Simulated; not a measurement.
# Hf2Al3B: what a guessed cell relaxes into, part 2 of 2

The task: take a trial cell of Hf2Al3B to zero force and stress.

DFT PBE, scalar-relativistic, plane waves, PAW. The steps go on from the part before.

### Step 4. Final relaxation

The end of the coarse run is made exact in the group found at a tolerance of 0.06 Å and reduced to its primitive cell.

input.yaml

```yaml
crystal:
  lattice:
    - [4.3950177697, 0.0, 0.0]
    - [0.0, 4.9382159944, 0.0]
    - [0.0, 0.0, 6.2907872916]
  atoms:
    - { symbol: Hf, position: [0.5, 0.5, 0.5] }
    - { symbol: Hf, position: [0.5, 0.0, 0.0] }
    - { symbol: Al, position: [0.0, 0.5, 0.1853486853] }
    - { symbol: Al, position: [0.0, 0.5, 0.8146513147] }
    - { symbol: Al, position: [0.5, 0.0, 0.5] }
    - { symbol: B, position: [0.0, 0.5, 0.5] }
basis:
  ecutwfc: 420
kpoints:
  mp_grid: { grid: [8, 8, 6] }
hamiltonian:
  xc: pbe
scf:
  occupations: { method: gaussian, width: 0.1 }
output:
  forces: true
  stress: true
  eigenvalues: true
  write_density: true
  write_potential: true
  elf: true
  volumetric_format: npy
relax:
  adjacent_minimum: "off"
  f_tol: 0.01
  max_steps: 80
  cell: { stress_tol: 0.05 }
```

Launch:

```
dft run input.yaml --threads 1 --pin off --max-ram 2560MiB --backend cpu --events-out ev --progress --plain --runs-dir out
```

Log:

```text
Warning: RAYON_NUM_THREADS=1 ignored (pool sized by the plan → 1); use --threads N
Engine: dft, aarch64-unknown-linux-gnu
Pseudopotentials: kind: paw
Pseudopotential: Hf, paw, valence charge 26, recommended cutoff 420 eV (normal), Hf.paw
Pseudopotential: Al, paw, valence charge 3, recommended cutoff 420 eV (normal), Al.paw
Pseudopotential: B, paw, valence charge 3, recommended cutoff 420 eV (normal), B.paw
Functional definition: PBE
  parameter kappa = 0.804
  parameter beta = 0.06672455060314922
  exchange = pbe_x(kappa = kappa, mu = beta*pi^2/3)
  correlation = pbe_c(beta = beta)
Crystal: 6 atoms, lattice volume = 136.532 Å³
Basis set: ecut = 420 eV, 2671 PW (Γ), exchange–correlation on 60×72×90 points (8 copies of the dense FFT grid, shifted against one another)
Bands: 39, of which v1, the nominal top of the filled ones, is band 32 counted from 1 (31 counted from 0)
Symmetry: 8 space group operations
Space group: Pmmm (ITA 47), of the structure as read, at distance tolerance 5.1e-5 Å
k-points: 100 of 384
Non-local potential: Hf, projectors of the file, l = 0: 3, l = 1: 2, l = 2: 2, l = 3: 3
Non-local potential: Al, projectors of the file, l = 0: 2, l = 1: 2, l = 2: 1
Non-local potential: B, projectors of the file, l = 0: 2, l = 1: 2, l = 2: 1
PAW form: soft (Blöchl's): semilocal exchange-correlation on the pseudo side does not see the compensation charge
PAW one-centre angular grid: Hf, 590 points (default); XC on 64 Gauss nodes
PAW one-centre angular grid: Al, 110 points (default); XC on 64 Gauss nodes
PAW one-centre angular grid: B, 110 points (default); XC on 64 Gauss nodes
Initial density: superposition of atomic densities (neutral atoms: chi_scale 0, normalization atom), corrected by the library's trained network
Initial wavefunctions: pseudopotential atomic-orbital guess
Functional: x = pbe(κ = 0.804, μ = 0.2195149727645171), c = pbe(β = 0.06672455060314922)
SCF iter   1: F=—  HF=-33206.226927 eV  |F-HF|=—  |Δ(HF+E_count)|=         —  Δρ=5.13e-3  dr2=1.19e-1  ethr=1.77e-3  ⟨swp⟩=6.5  Hψ=15151  notcnv=0
preconditioner: auto → Kerker (q_TF=auto, 2.405 Å⁻¹)  [metal: Δε(μ)=0.012 eV  Ē_g=9.994 eV  σ=0.100 eV  W_gap=0.07  n_scr=32 (ndim 8)  ℏωp=22.0 eV  f_vac=0.002  D(μ)=3.90/eV (n_scr^D=28)]
SCF iter   2: F=—  HF=-33206.215270 eV  |F-HF|=—  |Δ(HF+E_count)|=   1.17e-2  Δρ=2.39e-3  dr2=1.19e-2  ethr=1.86e-4  ⟨swp⟩=1.1  Hψ=4705  notcnv=0
SCF iter   3: F=—  HF=-33206.213518 eV  |F-HF|=—  |Δ(HF+E_count)|=   1.75e-3  Δρ=1.21e-3  dr2=3.79e-3  ethr=1.86e-5  ⟨swp⟩=2.0  Hψ=6136  notcnv=0
SCF iter   4: F=—  HF=-33206.213165 eV  |F-HF|=—  |Δ(HF+E_count)|=   3.53e-4  Δρ=6.37e-4  dr2=1.01e-3  ethr=5.91e-6  ⟨swp⟩=2.0  Hψ=6863  notcnv=0
SCF iter   5: F=—  HF=-33206.213066 eV  |F-HF|=—  |Δ(HF+E_count)|=   9.89e-5  Δρ=2.31e-4  dr2=1.58e-4  ethr=1.58e-6  ⟨swp⟩=2.0  Hψ=6130  notcnv=0
SCF iter   6: F=—  HF=-33206.213066 eV  |F-HF|=—  |Δ(HF+E_count)|=   8.97e-8  Δρ=7.18e-5  dr2=1.56e-5  ethr=2.46e-7  ⟨swp⟩=2.9  Hψ=6681  notcnv=0
SCF iter   7: F=—  HF=-33206.213189 eV  |F-HF|=—  |Δ(HF+E_count)|=   1.23e-4  Δρ=3.79e-5  dr2=3.38e-6  ethr=2.44e-8  ⟨swp⟩=2.0  Hψ=6791  notcnv=0
SCF iter   8: F=—  HF=-33206.213185 eV  |F-HF|=—  |Δ(HF+E_count)|=   4.54e-6  Δρ=2.05e-5  dr2=7.56e-7  ethr=5.28e-9  ⟨swp⟩=2.0  Hψ=6978  notcnv=0
SCF iter   9: F=-33206.213185 eV  HF=-33206.213185 eV  |F-HF|=1.30e-8  |Δ(HF+E_count)|=   3.54e-8  Δρ=6.37e-6  dr2=9.34e-8  ethr=1.56e-10  ⟨swp⟩=11.6  Hψ=27806  notcnv=0
SCF 1 converged in 9 iterations: F = -33206.213185 eV  dr2 = 9.34e-8
relax step   1: F+E_penalty+E_count = -33206.21318460 eV  Δ(F+E_penalty+E_count) = +0.000e0 eV  max|allowed force component| = 9.762e-2 eV/Å  Δτ_max = 0.0000 Å  P = -0.011 GPa  Ω = 136.532 Å³  (9 SCF iters, dr2 threshold 1.00e-7 eV, accepted)
Crystal: 6 atoms, lattice volume = 136.178 Å³
Initial density: handed on by an earlier stage of this run
Initial wavefunctions: those handed on with the density
iter 1 solved again at ethr=2.51e-6 eV; its pass at ethr=3.10e-3 eV (dr2=1.61e-3 eV) is discarded
SCF iter   1: F=—  HF=-33206.216547 eV  |F-HF|=—  |Δ(HF+E_count)|=         —  Δρ=7.04e-4  dr2=1.76e-3  ethr=2.51e-6  ⟨swp⟩=2.1  Hψ=17745  notcnv=0
preconditioner: auto → Kerker (q_TF=auto, 2.406 Å⁻¹)  [metal: Δε(μ)=0.017 eV  Ē_g=10.049 eV  σ=0.100 eV  W_gap=0.09  n_scr=32 (ndim 8)  ℏωp=22.0 eV  f_vac=0.005  D(μ)=3.97/eV (n_scr^D=28)]
SCF iter   2: F=—  HF=-33206.216290 eV  |F-HF|=—  |Δ(HF+E_count)|=   2.58e-4  Δρ=3.34e-4  dr2=2.77e-4  ethr=2.51e-6  ⟨swp⟩=1.9  Hψ=4266  notcnv=0
SCF iter   3: F=—  HF=-33206.216358 eV  |F-HF|=—  |Δ(HF+E_count)|=   6.80e-5  Δρ=1.50e-4  dr2=6.89e-5  ethr=4.33e-7  ⟨swp⟩=2.0  Hψ=6301  notcnv=0
SCF iter   4: F=—  HF=-33206.216339 eV  |F-HF|=—  |Δ(HF+E_count)|=   1.89e-5  Δρ=7.30e-5  dr2=2.49e-5  ethr=1.08e-7  ⟨swp⟩=2.0  Hψ=6751  notcnv=0
SCF iter   5: F=—  HF=-33206.216334 eV  |F-HF|=—  |Δ(HF+E_count)|=   4.76e-6  Δρ=2.94e-5  dr2=4.56e-6  ethr=3.89e-8  ⟨swp⟩=2.9  Hψ=6403  notcnv=0
SCF iter   6: F=-33206.216333 eV  HF=-33206.216334 eV  |F-HF|=5.86e-7  |Δ(HF+E_count)|=   3.22e-7  Δρ=1.20e-5  dr2=4.57e-7  ethr=9.37e-10  ⟨swp⟩=7.7  Hψ=27766  notcnv=0
SCF 2 converged in 6 iterations: F = -33206.216333 eV  dr2 = 4.57e-7
relax step   2: F+E_penalty+E_count = -33206.21633300 eV  Δ(F+E_penalty+E_count) = -3.148e-3 eV  max|allowed force component| = 2.086e-2 eV/Å  Δτ_max = 0.0031 Å  P = +0.075 GPa  Ω = 136.178 Å³  energy of the carried Pulay correction = +1.177e-4 eV  (6 SCF iters, dr2 threshold 6.00e-7 eV, accepted)
Crystal: 6 atoms, lattice volume = 136.239 Å³
iter 1 solved again at ethr=1.09e-6 eV; its pass at ethr=3.10e-3 eV (dr2=6.97e-4 eV) is discarded
SCF iter   1: F=—  HF=-33206.216852 eV  |F-HF|=—  |Δ(HF+E_count)|=         —  Δρ=5.30e-4  dr2=7.65e-4  ethr=1.09e-6  ⟨swp⟩=2.0  Hψ=17187  notcnv=0
preconditioner: auto → Kerker (q_TF=auto, 2.405 Å⁻¹)  [metal: Δε(μ)=0.015 eV  Ē_g=10.045 eV  σ=0.100 eV  W_gap=0.08  n_scr=32 (ndim 8)  ℏωp=22.0 eV  f_vac=0.005  D(μ)=3.96/eV (n_scr^D=28)]
SCF iter   2: F=—  HF=-33206.216710 eV  |F-HF|=—  |Δ(HF+E_count)|=   1.41e-4  Δρ=2.55e-4  dr2=1.68e-4  ethr=1.09e-6  ⟨swp⟩=2.0  Hψ=4613  notcnv=0
SCF iter   3: F=—  HF=-33206.216787 eV  |F-HF|=—  |Δ(HF+E_count)|=   7.70e-5  Δρ=7.99e-5  dr2=2.47e-5  ethr=2.63e-7  ⟨swp⟩=2.0  Hψ=4657  notcnv=0
SCF iter   4: F=—  HF=-33206.216788 eV  |F-HF|=—  |Δ(HF+E_count)|=   1.16e-6  Δρ=6.12e-5  dr2=8.98e-6  ethr=3.87e-8  ⟨swp⟩=2.0  Hψ=7104  notcnv=0
SCF iter   5: F=—  HF=-33206.216780 eV  |F-HF|=—  |Δ(HF+E_count)|=   8.20e-6  Δρ=1.94e-5  dr2=9.30e-7  ethr=1.40e-8  ⟨swp⟩=2.0  Hψ=7085  notcnv=0
SCF iter   6: F=—  HF=-33206.216780 eV  |F-HF|=—  |Δ(HF+E_count)|=   5.78e-8  Δρ=1.12e-5  dr2=2.25e-7  ethr=6.85e-10  ⟨swp⟩=9.9  Hψ=33272  notcnv=0
SCF iter   7: F=-33206.216780 eV  HF=-33206.216780 eV  |F-HF|=1.13e-7  |Δ(HF+E_count)|=   1.44e-7  Δρ=5.32e-6  dr2=5.85e-8  ethr=3.52e-10  ⟨swp⟩=8.0  Hψ=25340  notcnv=0
SCF 3 converged in 7 iterations: F = -33206.216780 eV  dr2 = 5.85e-8
relax step   3: F+E_penalty+E_count = -33206.21677993 eV  Δ(F+E_penalty+E_count) = -4.469e-4 eV  max|allowed force component| = 1.586e-2 eV/Å  Δτ_max = 0.0010 Å  P = -0.053 GPa  Ω = 136.239 Å³  energy of the carried Pulay correction = +9.739e-5 eV  (7 SCF iters, dr2 threshold 4.38e-7 eV, accepted)
Crystal: 6 atoms, lattice volume = 136.158 Å³
iter 1 solved again at ethr=1.38e-7 eV; its pass at ethr=3.10e-3 eV (dr2=8.83e-5 eV) is discarded
SCF iter   1: F=—  HF=-33206.216750 eV  |F-HF|=—  |Δ(HF+E_count)|=         —  Δρ=1.62e-4  dr2=9.56e-5  ethr=1.38e-7  ⟨swp⟩=2.0  Hψ=17384  notcnv=0
preconditioner: auto → Kerker (q_TF=auto, 2.406 Å⁻¹)  [metal: Δε(μ)=0.007 eV  Ē_g=10.045 eV  σ=0.100 eV  W_gap=0.04  n_scr=32 (ndim 8)  ℏωp=22.0 eV  f_vac=0.005  D(μ)=3.97/eV (n_scr^D=28)]
SCF iter   2: F=—  HF=-33206.216858 eV  |F-HF|=—  |Δ(HF+E_count)|=   1.08e-4  Δρ=5.72e-5  dr2=9.76e-6  ethr=1.38e-7  ⟨swp⟩=2.0  Hψ=4767  notcnv=0
SCF iter   3: F=—  HF=-33206.216851 eV  |F-HF|=—  |Δ(HF+E_count)|=   6.68e-6  Δρ=1.88e-5  dr2=7.73e-7  ethr=1.53e-8  ⟨swp⟩=2.0  Hψ=4811  notcnv=0
SCF iter   4: F=—  HF=-33206.216851 eV  |F-HF|=—  |Δ(HF+E_count)|=   4.21e-9  Δρ=1.26e-5  dr2=3.51e-7  ethr=1.21e-9  ⟨swp⟩=2.0  Hψ=7100  notcnv=0
SCF iter   5: F=—  HF=-33206.216851 eV  |F-HF|=—  |Δ(HF+E_count)|=   2.62e-7  Δρ=4.07e-6  dr2=4.22e-8  ethr=5.48e-10  ⟨swp⟩=2.0  Hψ=7109  notcnv=0
SCF iter   6: F=-33206.216851 eV  HF=-33206.216851 eV  |F-HF|=1.99e-8  |Δ(HF+E_count)|=   7.51e-9  Δρ=2.50e-6  dr2=1.37e-8  ethr=5.95e-11  ⟨swp⟩=9.2  Hψ=26178  notcnv=0
SCF 4 converged in 6 iterations: F = -33206.216851 eV  dr2 = 1.37e-8
relax step   4: F+E_penalty+E_count = -33206.21685067 eV  Δ(F+E_penalty+E_count) = -7.074e-5 eV  max|allowed force component| = 6.871e-5 eV/Å  Δτ_max = 0.0003 Å  P = +0.005 GPa  Ω = 136.158 Å³  energy of the carried Pulay correction = +1.245e-4 eV  (6 SCF iters, dr2 threshold 3.81e-8 eV, accepted)
Initial wavefunctions: pseudopotential atomic-orbital guess (no wavefunctions were taken with the density)
iter 1 solved again at ethr=2.24e-7 eV; its pass at ethr=3.10e-3 eV (dr2=1.43e-4 eV) is discarded
SCF iter   1: F=—  HF=-33206.216620 eV  |F-HF|=—  |Δ(HF+E_count)|=         —  Δρ=9.29e-6  dr2=3.39e-8  ethr=2.24e-7  ⟨swp⟩=3.0  Hψ=24122  notcnv=0
eigensolver tolerance schedule: the retry pair's looser diagonalisation over-reported the residual by 4219.12 of it (diagonalisation noise at 0.44 of the residual, at the tolerance the schedule requests for it); recorded, not acted on — ethr = c·dr2/N_el stays at c = 1.0e-1
SCF iter   2: F=—  HF=-33206.216736 eV  |F-HF|=—  |Δ(HF+E_count)|=   1.16e-4  Δρ=5.09e-6  dr2=9.69e-9  ethr=5.30e-11  ⟨swp⟩=3.1  Hψ=8742  notcnv=0
SCF iter   3: F=—  HF=-33206.216736 eV  |F-HF|=—  |Δ(HF+E_count)|=   2.46e-8  Δρ=2.68e-6  dr2=4.72e-9  ethr=1.51e-11  ⟨swp⟩=2.2  Hψ=6060  notcnv=0
SCF iter   4: F=—  HF=-33206.216736 eV  |F-HF|=—  |Δ(HF+E_count)|=   9.00e-9  Δρ=5.74e-7  dr2=1.29e-9  ethr=7.38e-12  ⟨swp⟩=2.0  Hψ=6288  notcnv=0
SCF iter   5: F=—  HF=-33206.216736 eV  |F-HF|=—  |Δ(HF+E_count)|=  1.02e-10  Δρ=4.36e-7  dr2=5.35e-10  ethr=2.02e-12  ⟨swp⟩=2.9  Hψ=7282  notcnv=0
SCF iter   6: F=—  HF=-33206.216736 eV  |F-HF|=—  |Δ(HF+E_count)|=  3.27e-10  Δρ=1.78e-7  dr2=6.92e-11  ethr=1.00e-12  ⟨swp⟩=2.0  Hψ=6308  notcnv=0
SCF iter   7: F=-33206.216736 eV  HF=-33206.216736 eV  |F-HF|=7.28e-12  |Δ(HF+E_count)|=  3.64e-11  Δρ=6.86e-8  dr2=6.60e-12  ethr=1.00e-12  ⟨swp⟩=6.9  Hψ=19487  notcnv=0
SCF 5 converged in 7 iterations: F = -33206.216736 eV  dr2 = 6.60e-12
relax step   5: F+E_penalty+E_count = -33206.21673615 eV  Δ(F+E_penalty+E_count) = +1.145e-4 eV  max|allowed force component| = 7.851e-5 eV/Å  Δτ_max = 0.0000 Å  P = +0.004 GPa  Ω = 136.158 Å³  stress off target by 2.48e-2 GPa  SCF on the basis re-selected at this cell (its energy is not comparable with the rows above)  (7 SCF iters)
basis re-selected at this cell: Δ(F+E_penalty+E_count) = +1.145e-4 eV, ΔP = -0.001 GPa vs the last step (what re-selecting the basis moved, of the pressure what is left beyond the Pulay correction that the steps carried, after the strain that the cell walked since its last selection, with what the two solves' SCF thresholds leave and, on support functions, any second-order correction that the steps lacked; it is no measure of the basis error at this ecutwfc). This SCF's stress stands 2.48e-2 GPa from its target on what of the cell is left free (relax.cell.stress_tol is 5.00e-2 GPa) and its largest allowed force component is 7.85e-5 eV/Å (relax.f_tol is 1.00e-2 eV/Å): within both
SCF converged after 7 iterations
Free energy (F): -33206.216736 eV
Harris-Foulkes:  -33206.216736 eV  (|F-HF|=7.28e-12)
Internal energy: -33206.196872 eV  (E = F + TS)
E sigma→0 (E₀):  -33206.206804 eV
Entropy (-TS):   -0.019864 eV (-3.311 meV/atom)
Fermi energy:    8.613200 eV
--- Per-component energies (eV) ---
  E_band       = -466.612971
  E_kinetic    = 953.502929
  E_local      = -15030.065715  (includes V_loc(G=0)·N_el)
  E_nonlocal   = -2443.243211
  E_hartree    = 6933.337408
  E_xc         = -744.109192
  E_vxc        = -647.519838  (∫ρ·V_xc dr)
  E_paw        = -15335.250841  (= ΣΔE_a)
  E_vpaw       = 2834.038096  (= ΣTr[D̂ρ^β])
  E_aug_tail   = -0.000011  (compensation charges beyond the density's cutoff)
  E_ewald      = -7540.368238
  E_smearing   = -0.019864  (= −TS)
  E_closure    = -0.000000  (closes the sum)
  Σ components = -33206.216736   (vs F -33206.216736, Δ=0.00e0)
--- Forces (eV/Å), atoms counted from 1 ---
  atom   1  Hf     0.00000000     0.00000000     0.00000000
  atom   2  Hf     0.00000000     0.00000000     0.00000000
  atom   3  Al     0.00000000     0.00000000     0.00007851
  atom   4  Al     0.00000000     0.00000000    -0.00007851
  atom   5  Al     0.00000000     0.00000000     0.00000000
  atom   6  B     -0.00000000     0.00000000     0.00000000
  max |Σ_I F_I| component: 2.45e-29 eV/Å
--- Stress (GPa, compression-positive) ---
        0.024817       0.000000       0.000000
        0.000000      -0.019109       0.000000
        0.000000       0.000000       0.007248
  P = ⅓ Tr σ = 0.0043 GPa (0.043 kbar)
--- Band table (eV; the first three rows and the last of 100) ---
  k-point 0: bands = ["-54.7206", "-52.3655", "-23.3062", "-23.2246", "-23.1892", "-21.2815", "-21.1764", "-21.1124", "-4.7306", "-4.7288", "-4.7275", "-4.7173", "-4.7040", "-4.6696", "-4.6636", "-2.4148", "-2.4116", "-2.3629", "-2.3595", "-2.3284", "-2.3247", "-2.3220", "-0.2390", "3.1652", "3.8514", "4.1265", "7.0734", "8.0086", "8.1999", "8.2137", "8.5398", "9.0808", "9.3650", "9.5091", "10.3348", "10.4091", "10.5878", "10.6406", "11.3951"]
  k-point 1: bands = ["-54.7206", "-52.3655", "-23.3062", "-23.2246", "-23.1892", "-21.2815", "-21.1765", "-21.1124", "-4.7306", "-4.7288", "-4.7275", "-4.7173", "-4.7040", "-4.6696", "-4.6636", "-2.4148", "-2.4116", "-2.3629", "-2.3595", "-2.3285", "-2.3247", "-2.3220", "-0.1732", "2.6889", "3.8160", "4.8209", "7.0916", "8.0145", "8.1688", "8.2125", "8.4216", "8.4864", "9.4108", "9.5572", "10.2731", "10.3407", "10.5390", "10.6494", "11.5081"]
  k-point 2: bands = ["-54.7206", "-52.3655", "-23.3062", "-23.2246", "-23.1892", "-21.2815", "-21.1767", "-21.1124", "-4.7306", "-4.7288", "-4.7275", "-4.7173", "-4.7040", "-4.6697", "-4.6636", "-2.4148", "-2.4117", "-2.3629", "-2.3595", "-2.3286", "-2.3247", "-2.3220", "-0.0158", "2.0857", "3.9274", "5.8184", "7.1300", "7.5988", "8.0242", "8.2224", "8.2247", "8.3745", "8.7394", "9.6896", "10.1583", "10.1685", "10.4789", "10.6968", "11.2628"]
  k-point 99: bands = ["-54.7205", "-52.3653", "-23.3156", "-23.2257", "-23.1885", "-21.2911", "-21.1735", "-21.1210", "-4.7302", "-4.7296", "-4.7267", "-4.7175", "-4.7045", "-4.6693", "-4.6637", "-2.4175", "-2.4109", "-2.3637", "-2.3605", "-2.3308", "-2.3198", "-2.3168", "2.0334", "2.5636", "4.6900", "5.1946", "5.2607", "6.1254", "6.2003", "6.9175", "7.2788", "7.3712", "8.6563", "9.4767", "9.7532", "10.7966", "10.8355", "11.0852", "11.6606"]
--- Relaxed structure (4 steps of the walk, 4 accepted, 1 SCFs on fresh bases) ---
  F+E_penalty+E_count = -33206.21673615 eV   max|allowed force component| = 7.851e-5 eV/Å   (the final SCF, on the basis selected at the relaxed cell)
  cell:  # Å, volume = 136.1579 Å³
    - [4.370311960572427, 0.0, 0.0]
    - [0.0, 4.927639652689121, 0.0]
    - [0.0, 0.0, 6.322536458434241]
  atoms:
    - { symbol: Hf, position: [0.5, 0.5, 0.5] }
    - { symbol: Hf, position: [0.5, 0.0, 0.0] }
    - { symbol: Al, position: [1.4371552765871004e-36, 0.5, 0.18573543636004203] }
    - { symbol: Al, position: [-1.4888643374072317e-35, 0.5, 0.814264563639958] }
    - { symbol: Al, position: [0.5, 0.0, 0.5] }
    - { symbol: B, position: [9.033038003958127e-36, 0.5, 0.5] }
```

Wall time 6.6 min (1 thread of Arm Neoverse N1, shared host); peak memory 0.66 GiB.

Relaxation path:

```
step  energy from step 1 (eV/cell)  largest force component (eV/Å)  pressure (GPa)  volume (Å³)
   1                        0.0000                          0.0976           -0.01       136.53
   2                       -0.0031                          0.0209            0.07       136.18
   3                       -0.0036                          0.0159           -0.05       136.24
   4                       -0.0037                          0.0001            0.01       136.16
   5                       -0.0036                          0.0001            0.00       136.16
```

Step 1 is the start. Step 5 repeats the geometry before it on a plane-wave basis chosen anew for that cell, so its energy need not be comparable with the rows above.

|  | before | after | change |
| --- | --- | --- | --- |
| a (Å) | 4.395 | 4.370 | -0.6 % |
| b (Å) | 4.938 | 4.928 | -0.2 % |
| c (Å) | 6.291 | 6.323 | +0.5 % |
| volume (Å³/atom) | 22.76 | 22.69 | -0.3 % |
| shortest distance (Å) | 1.979 | 1.987 | +0.4 % |
| space group (0.01 Å) | Pmmm | Pmmm | same |

Forces and stress were held to the start's 8 operations: a distortion of lower symmetry was not tested.

Density in a lattice plane of the grid's cell (edges 4.37 and 6.32 Å, at 0.500 of the third edge), which holds Hf and Al and B.

Values in e/Å³, 12 rows by 8 columns:
```
 0.20  0.22  0.15  0.08  0.06  0.08  0.15  0.22
 0.07  0.11  0.16  0.10  0.07  0.10  0.16  0.11
 0.11  0.18  0.19  0.12  0.10  0.12  0.19  0.18
 0.49  0.40  0.25  0.28  0.53  0.28  0.25  0.40
 0.78  0.65  0.47  3.25 10.83  3.25  0.47  0.65
 0.29  0.80  0.78  9.93 34.06  9.93  0.78  0.80
 0.78  0.65  0.47  3.25 10.83  3.25  0.47  0.65
 0.49  0.40  0.25  0.28  0.53  0.28  0.25  0.40
 0.11  0.18  0.19  0.12  0.10  0.12  0.19  0.18
 0.07  0.11  0.16  0.10  0.07  0.10  0.16  0.11
 0.20  0.22  0.15  0.08  0.06  0.08  0.15  0.22
 0.35  0.26  0.14  0.07  0.05  0.07  0.14  0.26
```
Columns run along the first of these edges and rows up along the second, over one cell in 8 and 12 even steps from the bottom left corner. Atoms in the plane (fractional): Hf at (0.50, 0.50), Al at (0.00, 0.19), Al at (1.00, 0.81), B at (0.00, 0.50).

ELF in the same plane.

Ten even steps from ' ' (0.00) to '@' (0.86):
```
%%%%%%%%**++--::::::--++**%%%%%%
..::++####**==--::--==**####++::
::  ..++##**++==--==++**##++..  
--....++##**++==--==++**##++....
    --**##++--::::::--++##**--  
**##%%%%**--..........--**%%%%##
@@@@@@%%==....--==--....==%%@@@@
%%@@@@%%--::++%%@@%%++::--%%@@@@
::++%%##==++%%@@@@@@%%++==##%%++
  ..####==**@@@@@@@@@@**==####..
::++%%##==++%%@@@@@@%%++==##%%++
%%@@@@%%--::++%%@@%%++::--%%@@@@
@@@@@@%%==....--==--....==%%@@@@
**##%%%%**--..........--**%%%%##
    --**##++--::::::--++##**--  
--....++##**++==--==++**##++....
::  ..++##**++==--==++**##++..  
..::++####**==--::--==**####++::
%%%%%%%%**++--::::::--++**%%%%%%
@@@@@@%%**++--::..::--++**%%@@@@
```
Columns run along the first of these edges and rows up along the second, over one cell in 16 and 20 even steps from the bottom left corner. Atoms in the plane (fractional): Hf at (0.50, 0.50), Al at (0.00, 0.19), Al at (1.00, 0.81), B at (0.00, 0.50).

Both are smooth fields of the valence electrons: close to the nuclei they are not physical.

Outside the cores ELF peaks at 0.87 on the B–Al line, 1.0 Å from B; 0.87 beside B, off the lines to its neighbours, 0.9 Å from B; 0.86 on the Al–Al line, 1.2 Å from Al.

### Step 5. Results

The summary covers parts 1 to 2. Changes of volume or cell count from the first structure of part 1.

| quantity | value |
| --- | --- |
| symmetry at the end (tolerance 0.05 Å) | space group Pmmm (No. 47) |
| conventional cell | a = 4.370 Å, b = 4.928 Å, c = 6.323 Å, α = 90.00°, β = 90.00°, γ = 90.00° |
| volume | 22.69 Å³/atom |
| energy over the elements | +0.82 eV/atom |
| gap on the mesh | none (metal) |

**Reading.** The space group Pmmm (No. 47) is kept, and the volume per atom grows by 23.3 % from the first guess. With a positive formation energy it can't be a ground state. No finished test with a distortion of lower symmetry is shown, so the end may be a saddle point. Spin-orbit coupling is left out for Hf. Where forces pass 15 eV/Å atoms stand far too close, the PAW spheres overlap strongly and those numbers are rough.
